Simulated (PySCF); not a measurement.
# Zn2S2: singlet, from a trans-bent X-M-M-X start

Aim: relax Zn2S2 as a singlet from a hand-made trans-bent X-M-M-X geometry, check by its vibrations whether the end is a minimum, and collect its spectrum and constants.

The runs use PySCF 2.14.0; PBE0, basis Zn def2-TZVP, S def2-TZVP, no relativity, density fitting.

## (1) The starting structure

4 atoms, charge 0, spin multiplicity 1.

Bond lengths: Zn1–Zn2 2.360 Å, Zn1–S3 2.210 Å, Zn2–S4 2.210 Å. Angles: Zn2–Zn1–S3 126.9°, Zn1–Zn2–S4 126.9°.

Coordinates in bohr (charge 0 multiplicity 1):
```
Zn    0.0000    0.0000    2.2299
Zn    0.0000    0.0000   -2.2299
S     3.3410    0.0000    4.7357
S    -3.3410    0.0000   -4.7357
```

## (2) First SCF at the start

The steps below are one call of a driver around PySCF. For each, scf.py gives the equivalent set-up of the SCF; relaxations use the driver's own optimiser. After this first run the driver tries any further starts and a stability analysis.

Input file scf.py:

```python
from pyscf import gto, scf, dft
mol = gto.M(atom='''
Zn     0.000000     0.000000     1.180000
Zn     0.000000     0.000000    -1.180000
S      1.768000     0.000000     2.506000
S     -1.768000     0.000000    -2.506000''',
    basis={'Zn': 'def2-TZVP', 'S': 'def2-TZVP'},
    charge=0, spin=0)
mf = dft.RKS(mol, xc='PBE0')
mf.grids.atom_grid = (50, 194)
aux = {'Zn': 'def2-universal-JKFIT', 'S': 'def2-universal-JKFIT'}
mf = mf.density_fit(auxbasis=aux)
mf.conv_tol = 1e-08
mf.diis_space = 10
mf.max_cycle = 60
mf.init_guess = 'minao'
mf.verbose = 4
mf.kernel()
```

Run with:

```sh
> OMP_NUM_THREADS=4 python axn.py task.json out
```

The log of the run (excerpt; [...] marks lines left out):

```text
[... the frontier levels of the middle cycles are left out ...]
init E= -4353.81445057141
  HOMO = -0.287628230883715  LUMO = -0.220759485659134  gap/eV = 1.81959
cycle= 1 E= -4353.92705964011  delta_E= -0.113  |g|= 1.56  |ddm|= 2.34
  HOMO = -0.184053006883325  LUMO = -0.171966906541712  gap/eV = 0.32888
cycle= 2 E= -4349.38456792474  delta_E= 4.54  |g|= 4.42  |ddm|= 4.25
  HOMO = -0.275910840147206  LUMO = -0.213453374351573  gap/eV = 1.69955
cycle= 3 E= -4354.24531464639  delta_E= -4.86  |g|= 0.659  |ddm|= 3.87
cycle= 4 E= -4354.20240263685  delta_E= 0.0429  |g|= 0.647  |ddm|=  1.2
cycle= 5 E= -4354.35047545595  delta_E= -0.148  |g|= 0.153  |ddm|= 0.524
cycle= 6 E= -4354.35831676624  delta_E= -0.00784  |g|= 0.0449  |ddm|= 0.127
cycle= 7 E= -4354.35909382864  delta_E= -0.000777  |g|= 0.00518  |ddm|= 0.0514
cycle= 8 E= -4354.35911174128  delta_E= -1.79e-05  |g|= 0.00289  |ddm|= 0.0117
cycle= 9 E= -4354.35911912898  delta_E= -7.39e-06  |g|= 0.00127  |ddm|= 0.00922
cycle= 10 E= -4354.35912145243  delta_E= -2.32e-06  |g|= 0.000575  |ddm|= 0.00699
cycle= 11 E= -4354.35912166328  delta_E= -2.11e-07  |g|= 0.000204  |ddm|= 0.00194
cycle= 12 E= -4354.35912168361  delta_E= -2.03e-08  |g|= 3.23e-05  |ddm|= 0.00059
cycle= 13 E= -4354.35912168402  delta_E= -4.17e-10  |g|= 1.61e-05  |ddm|= 0.00012
  HOMO = -0.26028500855337  LUMO = -0.206554320594922  gap/eV = 1.46209
Extra cycle  E= -4354.35912167923  delta_E= 4.8e-09  |g|= 0.000103  |ddm|= 0.000127
converged SCF energy = -4354.35912167923
```

This step, with its further starts and checks, ran for 32 s (4 threads, shared host).

The starts that the driver tried:

| start | energy (Eh) |
| --- | --- |
| the minimal-basis guess | -4354.359122 |
| a thermally smeared density | -4354.359122 |
| a smeared PBE density | -4354.359122 |

The test of internal stability and the other starts found no lower closed-shell solution.

## (3) Relaxing the singlet from the trans-bent X-M-M-X start

The program finds C2h symmetry in the start, which this walk keeps. Threshold on the gradient: 0.0003 Eh/bohr, with a further test on the energy change.

scf.py, as its differences from that of step 2:

```diff
@@ -3 +3 @@
-Zn     0.000000     0.000000     1.180000
+Zn    -0.000000     0.000000     1.180000
@@ -16 +15,0 @@
-mf.init_guess = 'minao'
```

The optimiser's trace:

| step | energy (Eh) | change (kJ/mol) | largest symmetric gradient (Eh/bohr) |
| --- | --- | --- | --- |
| 0 | -4354.359122 | 0.00 | 0.03022 |
| 1 | -4354.368812 | -25.44 | 0.01592 |
| 2 | -4354.373394 | -37.47 | 0.01851 |
| 3 | -4354.378310 | -50.38 | 0.02105 |
| 4 | -4354.386078 | -70.77 | 0.02339 |
| 5 | -4354.398331 | -102.95 | 0.02422 |
| 6 | -4354.416472 | -150.57 | 0.02208 |
| 7 | -4354.439753 | -211.70 | 0.03118 |
| 8 | -4354.463829 | -274.91 | 0.03973 |
| 9 | -4354.491111 | -346.54 | 0.02814 |
| 10 | -4354.504476 | -381.63 | 0.01300 |
| 11 | -4354.506262 | -386.32 | 0.00569 |
| 12 | -4354.506531 | -387.02 | 0.00234 |
| 13 | -4354.506572 | -387.13 | 0.00103 |
| 14 | -4354.506580 | -387.15 | 0.00017 |
| 15 | -4354.506581 | -387.15 | 0.00002 |

The walk took 1.8 min.

Geometry (Å) and forces (eV/Å) at some steps:

```
step 0
Zn   0.000   0.000   1.180   1.105   0.000   1.554
Zn   0.000   0.000  -1.180  -1.105   0.000  -1.554
S    1.768   0.000   2.506  -1.313   0.000  -1.118
S   -1.768   0.000  -2.506   1.313   0.000   1.118
step 1
Zn   0.000   0.000   1.200   0.298   0.000   0.819
Zn   0.000   0.000  -1.200  -0.298   0.000  -0.819
S    1.720   0.000   2.438  -0.597   0.000  -0.637
S   -1.720   0.000  -2.438   0.597   0.000   0.637
step 8
Zn  -0.727   0.000   1.214  -0.465   0.000  -2.041
Zn   0.727   0.000  -1.214   0.465   0.000   2.041
S    1.381   0.000   1.417   0.442   0.000  -1.040
S   -1.381   0.000  -1.417  -0.442   0.000   1.040
step 15
Zn  -0.789   0.000   0.926   0.001   0.000  -0.001
Zn   0.789   0.000  -0.926  -0.001   0.000   0.001
S    1.429   0.000   1.218   0.001   0.000  -0.001
S   -1.429   0.000  -1.218  -0.001   0.000   0.001
```

End point (D2h, 15 steps, 387.2 kJ/mol gained): Zn–S 2.238 Å (×4), Zn–Zn 2.433 Å; S–Zn–S 114.1° (×2), S–Zn–Zn 57.1° (×4), Zn–S–Zn 65.9° (×2).

## (4) Hessian and properties

On the finer grid the gradient is checked again; gradients at displacements of ±0.02 bohr then give force constants and infrared intensities.

scf.py, as its differences from that of step 3:

```diff
@@ -3,4 +3,4 @@
-Zn    -0.000000     0.000000     1.180000
-Zn     0.000000     0.000000    -1.180000
-S      1.768000     0.000000     2.506000
-S     -1.768000     0.000000    -2.506000''',
+Zn    -0.789236    -0.000000     0.925890
+Zn     0.789236     0.000000    -0.925890
+S      1.429386    -0.000000     1.218419
+S     -1.429386     0.000000    -1.218419''',
@@ -10 +10 @@
-mf.grids.atom_grid = (50, 194)
+mf.grids.atom_grid = (75, 302)
@@ -13 +13 @@
-mf.conv_tol = 1e-08
+mf.conv_tol = 1e-10
```

The driver hands on the density of the step before, so the log starts near convergence.

SCF at the final geometry:

```text
init E= -4354.50647912061
  HOMO = -0.242387890439513  LUMO = -0.118227061121985  gap/eV = 3.37859
cycle= 1 E= -4354.50647912062  delta_E= -1.18e-11  |g|= 3.66e-06  |ddm|= 4.89e-06
  HOMO = -0.242387437948796  LUMO = -0.118227289088441  gap/eV = 3.37857
Extra cycle  E= -4354.5064791206  delta_E= 1.55e-11  |g|= 7.57e-06  |ddm|= 7.57e-06
converged SCF energy = -4354.5064791206
```

The whole step took 71 s.

Geometry: D2h; Zn–S 2.238 Å (×4), Zn–Zn 2.433 Å; S–Zn–S 114.1° (×2), S–Zn–Zn 57.1° (×4), Zn–S–Zn 65.9° (×2).

Harmonic modes (main isotopes):

```tsv
symmetry	ω (cm⁻¹)	IR (km/mol)	μ (u)
b3u	136	16.4	38.37
ag	233	0.0	55.91
b2u	265	37.5	38.37
b3g	279	0.0	43.91
ag	409	0.0	34.44
b1u	431	72.5	38.37
```

No imaginary mode, so this is a minimum.

Properties at this point:

- Dipole moment: 0.00 D
- Highest occupied level: -6.60 eV
- Lowest empty level: -3.22 eV
- Rotational constants: 0.08908, 0.07473, 0.04064 cm⁻¹
- Zero-point energy: 10.5 kJ/mol
- Principal polarisabilities: 61.4, 95.2, 104.3 bohr³
- Atomisation energy without zero-point energy: 710 kJ/mol
- Principal traceless quadrupole moments about the centre of mass: -20.95, -1.63, 22.58 D Å
- Entropy at 298.15 K and 1 bar: 321.3 J/(mol K)
- Heat capacity Cp at 298.15 K: 75.2 J/(mol K)
- Enthalpy at 298.15 K above 0 K: 16.94 kJ/mol
- Rotational symmetry number: 4

Populations by atom (charges in e):

```csv
atom,Mulliken,Löwdin,polar tensor,Mayer order to Zn1
Zn1,0.45,-0.07,0.65,–
Zn2,0.45,-0.07,0.65,0.22
"S3,4",-0.45,0.07,-0.65,1.03
```

Mulliken populations on Zn1: s 6.81, p 12.68, d 10.05, f 0.00.

## (5) Summary of results

| quantity | value |
| --- | --- |
| minimum | singlet, D2h |
| geometry | Zn–S 2.238 Å (×4), Zn–Zn 2.433 Å; S–Zn–S 114.1° (×2), S–Zn–Zn 57.1° (×4), Zn–S–Zn 65.9° (×2) |
| wavenumbers (cm⁻¹) | 136 (b3u), 233 (ag), 265 (b2u), 279 (b3g), 409 (ag), 431 (b1u) |
| dipole moment | 0.00 D |
| highest occupied, lowest empty level | -6.60, -3.22 eV |
| polar-tensor charge of Zn1 | +0.65 e |
| zero-point energy | 10.5 kJ/mol |
| entropy at 298.15 K | 321.3 J/(mol K) |
| atomisation energy (no zero-point energy) | 710 kJ/mol |

What this shows: The trans-bent X-M-M-X start (C2h) ends in a minimum of D2h symmetry. The strongest infrared band lies at 431 cm⁻¹ (b1u). Zn1 has a polar-tensor charge of +0.7 e (a dipole derivative, not a static charge), yet symmetry cancels the bond dipoles. Other starts or spin states, not run here, may lie lower. Whether spin polarisation would lower the closed shell was not checked.

The search up to here took 3.5 min.
